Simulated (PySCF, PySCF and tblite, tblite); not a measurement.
# C5H9BSi: a path driven as rotation about a bond, and NMR exchange, part 2 of 2

PySCF and tblite. Atoms count from 0.

## Step 9: Shieldings, end: PBE/pcSseg-1 in methanol

Job settings and geometry (Å):

```
{"job": {"kind": "nmr", "xc": "PBE", "basis": "pcSseg-1", "solvent": "methanol", "pop": false}, "charge": 0, "multiplicity": 1}
C     -2.806950     0.829493     1.258802
C     -2.202940     0.229591     0.416231
C     -1.446334    -0.501135    -0.565123
Si    -0.003879    -1.488342     0.255663
B      1.143624    -0.276514     1.286105
C      1.790340     0.968982     0.642131
C      2.103326     1.080129    -0.650657
H     -3.355709     1.359237     1.978444
H     -1.039967     0.204435    -1.293451
H     -2.114493    -1.178923    -1.098519
H      0.645565    -2.168506    -0.889362
H     -0.655148    -2.585095     0.998240
H      1.359922    -0.460302     2.425975
H      2.054463     1.810746     1.277338
H      2.599532     1.947265    -1.060913
H      1.903267     0.281061    -1.348077
```

What it wrote:

```text
coarse grid: 13720 points
cycle   1  E = -509.5165394018  dE =  4.670e-01  |g| = 6.021e-01  |ddm| = 3.794e+00
cycle   2  E = -509.4404090081  dE =  7.613e-02  |g| = 7.891e-01  |ddm| = 1.418e+00
cycle   3  E = -509.6162489072  dE = -1.758e-01  |g| = 1.196e-01  |ddm| = 9.113e-01
cycle   4  E = -509.6192972904  dE = -3.048e-03  |g| = 5.626e-02  |ddm| = 1.232e-01
cycle   5  E = -509.6200683049  dE = -7.710e-04  |g| = 1.920e-02  |ddm| = 5.608e-02
cycle   6  E = -509.6201742471  dE = -1.059e-04  |g| = 6.333e-03  |ddm| = 2.024e-02
cycle   7  E = -509.6201822411  dE = -7.994e-06  |g| = 3.341e-03  |ddm| = 6.616e-03
cycle   8  E = -509.6201851609  dE = -2.920e-06  |g| = 5.378e-04  |ddm| = 2.794e-03
final grid: 127528 points
cycle   9  E = -509.6762284421  dE = -3.888e-05  |g| = 1.132e-02  |ddm| = 5.095e-02
cycle  10  E = -509.6761931657  dE =  3.528e-05  |g| = 1.591e-02  |ddm| = 2.594e-02
cycle  11  E = -509.6762631614  dE = -7.000e-05  |g| = 2.021e-03  |ddm| = 1.536e-02
cycle  12  E = -509.6762642253  dE = -1.064e-06  |g| = 8.500e-04  |ddm| = 2.408e-03
cycle  13  E = -509.6762644016  dE = -1.763e-07  |g| = 2.395e-04  |ddm| = 7.099e-04
cycle  14  E = -509.6762644161  dE = -1.447e-08  |g| = 6.916e-05  |ddm| = 2.410e-04
cycle  15  E = -509.6762644172  dE = -1.073e-09  |g| = 2.973e-05  |ddm| = 6.727e-05
cycle  16  E = -509.6762644174  dE = -2.381e-10  |g| = 3.545e-06  |ddm| = 2.544e-05
converged SCF energy = -509.6762644174

GIAO shielding tensors (ppm)
atom      isotropic    diamagn.    paramagn.     s11        s22        s33       span
  0 C      114.226     255.839    -141.613     38.480     50.726    253.472    214.992
  1 C       92.181     261.956    -169.775    -13.992     -1.364    291.899    305.891
  2 C      178.547     254.456     -75.909    170.907    176.378    188.355     17.448
  3 Si     414.489     881.623    -467.134    373.034    417.118    453.315     80.281
  4 B       -0.753     196.177    -196.930    -98.528    -33.603    129.872    228.400
  5 C       25.282     257.037    -231.755    -97.352      2.208    170.989    268.341
  6 C       27.101     256.860    -229.759    -74.714     -0.651    156.667    231.381
  7 H       30.355      35.027      -4.672     25.059     25.257     40.749     15.689
  8 H       29.503      31.834      -2.331     25.429     27.909     35.169      9.741
  9 H       29.485      26.473       3.012     24.527     27.970     35.959     11.432
 10 H       27.140      29.395      -2.256     24.158     25.490     31.771      7.614
 11 H       27.524      29.125      -1.602     24.626     25.786     32.158      7.532
 12 H       22.369      30.389      -8.020     13.310     26.728     27.069     13.759
 13 H       23.326      30.124      -6.798     19.745     24.198     26.034      6.289
 14 H       24.367      29.004      -4.637     21.502     25.275     26.322      4.820
 15 H       24.768      33.154      -8.386     20.791     25.106     28.408      7.617
```

Run time: 53 s. Hardware: 1 thread of Intel Xeon at 2.50GHz, shared host; peak memory 0.71 GiB.

Key values: HOMO -6.23 eV, LUMO -3.40 eV; dipole 2.58 D.

## Step 10: Kinetics and line shapes

Job settings and geometry (Å):

```
{"job": {"smiles": "C#CC[SiH2]BC=C", "charge": 0, "mult": 1, "motion": "rotation", "what": "aryl or vinyl borane", "atoms": [4, 5], "drives": [{"terms": [["t", [3, 4, 5, 6], 0.25], ["t", [3, 4, 5, 13], 0.25], ["t", [12, 4, 5, 6], 0.25], ["t", [12, 4, 5, 13], 0.25]], "by": 180, "n": 12}], "study": "path", "level": {"kind": "nmr", "xc": "PBE", "basis": "pcSseg-1", "solvent": "methanol"}, "fields": [200, 300, 900], "first": 3, "seed": 215, "kind": "path"}, "charge": 0, "multiplicity": 1}
C     -2.492563     1.160189     0.349290
C     -2.139113     0.065649     0.013639
C     -1.681488    -1.242235    -0.367306
Si    -0.001916    -1.689420     0.484565
B      1.375964    -0.406083    -0.056831
C      1.291879     1.061993     0.410357
C      2.348093     1.871594     0.522483
H     -2.826105     2.113459     0.632204
H     -1.568620    -1.278739    -1.453431
H     -2.437777    -1.978098    -0.089419
H      0.200105    -3.105100     0.107404
H     -0.311170    -1.734781     1.927930
H      2.283618    -0.710667    -0.737654
H      0.331970     1.463474     0.723463
H      2.279649     2.876142     0.913397
H      3.339876     1.541567     0.253582
```

What it wrote:

```text
stationary points (kcal/mol above the start)
  n  kind          group   xTB      DFT    lowest mode
  0  minimum      C1       0.00     0.00      24.4
  1  saddle       C1       1.21     4.25     -89.6
  2  minimum      C1      -0.04     0.09      19.7

GFN2-xTB energies: T/K, barrier G, reaction G (kcal/mol), k forward, k back (1/s)
 150.00     0.71     0.02   2.85e+11   3.05e+11
 200.00     0.79     0.03   5.69e+11   6.14e+11
 250.00     0.88     0.04   8.89e+11   9.64e+11
 298.15     0.97     0.05   1.21e+12   1.31e+12
 350.00     1.07     0.06   1.56e+12   1.69e+12
 400.00     1.18     0.06   1.89e+12   2.05e+12
 500.00     1.40     0.07   2.54e+12   2.73e+12

PBE/pcSseg-1 + D3(BJ), IEF-PCM methanol energies: T/K, barrier G, reaction G (kcal/mol), k forward, k back (1/s)
 150.00     3.76     0.15   1.05e+07   1.76e+07
 200.00     3.84     0.16   2.68e+08   4.06e+08
 250.00     3.92     0.17   1.94e+09   2.76e+09
 298.15     4.01     0.18   7.11e+09   9.69e+09
 350.00     4.12     0.19   1.96e+10   2.58e+10
 400.00     4.22     0.20   4.11e+10   5.28e+10
 500.00     4.45     0.21   1.19e+11   1.46e+11
```

Barriers by level (kcal/mol; entropies in cal/(mol K)). Zero-point and thermal terms come from xTB in every row. ΔG‡ leaves symmetry out; the rate counts one path; effective ΔG‡, where given, is the barrier that would give that rate by Eyring's equation alone:

| level | ΔE‡ | with zero-point | ΔH‡ | ΔS‡ | ΔG‡ (298 K) | ΔE of reaction | k at 298 K (1/s) | effective ΔG‡ |
| --- | --- | --- | --- | --- | --- | --- | --- | --- |
| GFN2-xTB | 1.21 | 0.57 | 0.17 | -2.7 | 0.97 | -0.04 | 1.2e+12 | 0.97 |
| PBE/pcSseg-1 + D3(BJ), IEF-PCM methanol | 4.25 | 3.61 | 3.22 | -2.7 | 4.01 | 0.09 | 7.1e+09 | 4.01 |

Sites that the driver pairs across this motion, and where their lines would merge (no couplings; faster rotations or exchange between molecules can average them sooner):

```
nucleus        sites: shielding (ppm)  proton frequency (MHz)  spread (Hz)  coalescence (K)  lines at 298 K
    ¹¹B       B4: 4.1; B4 (end): -0.8                     900         1395               88               –
    ¹³C      C6: 30.3; C6 (end): 27.1                     900          730               85               –
    ¹³C    C2: 181.5; C2 (end): 178.5                     900          669               85               –
    ¹³C      C5: 22.6; C5 (end): 25.3                     900          615               84               –
    ¹³C    C0: 111.7; C0 (end): 114.2                     900          574               84               –
     ¹H  H10: 27.62; H10 (end): 27.14                     900          430               83               –
   ²⁹Si  Si3: 412.2; Si3 (end): 414.5                     900          413               83               –
     ¹H  H12: 22.77; H12 (end): 22.37                     900          358               82               –
```

Rows that set an atom against itself at the end compare its shielding in the two forms.

## Step 11: Outcome

What follows sums up all 2 parts.

| quantity | value |
| --- | --- |
| barrier (PBE/pcSseg-1 + D3(BJ), IEF-PCM methanol) | ΔE‡ 4.2, ΔG‡(298 K) 4.0 kcal/mol |
| barrier (GFN2-xTB) | ΔE‡ 1.2 kcal/mol |
| rate at 298 K | 7.1e+09 s⁻¹ |
| end of the path | 0.1 kcal/mol from the start |

What this shows: The barrier is 4.2 kcal/mol at the DFT level (xTB: 1.2); with thermal terms and the count of paths the DFT value gives a rate of 7.1e+09 s⁻¹ at 298 K. An error of 1.4 kcal/mol changes that rate tenfold. It was not proven that each saddle links the two ends.
